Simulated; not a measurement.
# BiAu: the cost of one run

All numbers are computed with an electronic-structure code, driven from Python. The levels of theory stand in the script.

## (1) The structure

It takes space group C2/m (No. 12, monoclinic). Conventional cell: a = 4.446 Å, b = 4.402 Å, c = 5.706 Å, α = 90.00°, β = 91.66°, γ = 90.00°. Bi (site symmetry 2/m) has 2 Au at 2.85 Å and 4 Bi at 3.13 Å as nearest neighbours. Au (site symmetry 2/m) is surrounded by 2 Bi at 2.85 Å and 4 Au at 3.13 Å.

The script holds or builds the structure itself.

## (2) Script

The input, biau_nc_paw.py:

```python
"""Two kinds of potentials on BiAu."""

import dft as az
import numpy as np

OCCUPATIONS = "Gaussian"
WIDTH_EV = 0.02
EXTRA_BANDS = 6
KGRID = (7, 7, 4)


def count_gap(report):
    # lowest empty less highest filled band, counting bands; zero where they overlap
    return max(report.get("gap_by_band_count_ev") or 0.0, 0.0)

vectors = np.array([
    [2.22316161, -2.200952, 0.0],
    [2.22316161, 2.200952, 0.0],
    [-0.16567586, 0.0, 5.70355596],
])
crystal = (
    az.Lattice.of(vectors)
    .atom("Bi", (0.0, 0.0, 0.5))
    .atom("Au", (0.0, 0.0, 0.0))
)

model = (
    crystal.calculation()
    .mixing("anderson", preconditioner="local_kerker")
    .occupations(OCCUPATIONS, width=WIDTH_EV)
    .scf(extra_bands=EXTRA_BANDS)
    .kpoints(*KGRID, shift=0.5)
    .functional(az.Functional.PBE)
    .stress()
    .forces()
    .band_table()
)
variants = {
    "PAW": model.pseudopotentials("paw"),
    "norm-conserving": model.pseudopotentials("nc"),
}
# totals differ by the cores that each treatment holds, so compare what does not depend on them
rows = []
for label, variant in variants.items():
    r = variant.run().report
    levels = np.array(r["eigenvalues_ev"][0]) - r["fermi_energy_ev"]
    print(label, "levels at the first k-point near E_F:", np.round(levels[np.abs(levels) < 5], 3))
    rows.append((label, r["n_electrons"], np.trace(r["stress_gpa"]) / 3, count_gap(r)))
for row in rows:
    print("; ".join(f"{name} = {round(v, 4) if isinstance(v, float) else v}" for name, v in zip(["treatment", "electrons in bands", "P GPa", "gap by band count eV"], row)))
```

## (3) The input behind the calls

The engine receives this input (first run):

```yaml
crystal:
  lattice:
    - [2.22316161, -2.200952, 0.0]
    - [2.22316161, 2.200952, 0.0]
    - [-0.16567586, 0.0, 5.70355596]
  atoms:
    - { symbol: Bi, position: [0.0, 0.0, 0.5] }
    - { symbol: Au, position: [0.0, 0.0, 0.0] }
kpoints:
  mp_grid:
    grid: [7, 7, 4]
    shift: [0.5, 0.5, 0.5]
hamiltonian:
  xc: pbe
  pseudopotentials:
    kind: paw
scf:
  n_extra_bands: 6
  mixing:
    algorithm: anderson
    preconditioner: local_kerker
  occupations:
    method: gaussian
    width: 0.02
output:
  forces: true
  stress: true
  eigenvalues: true
```

## (4) Running it

Started as:

```bash
python biau_nc_paw.py
```

What time and memory should one allow on 1 thread of Intel Xeon Platinum 8259CL at 2.50GHz (Skylake/Cascade Lake), shared host?

About 31 s, with a peak of 0.56 GiB.
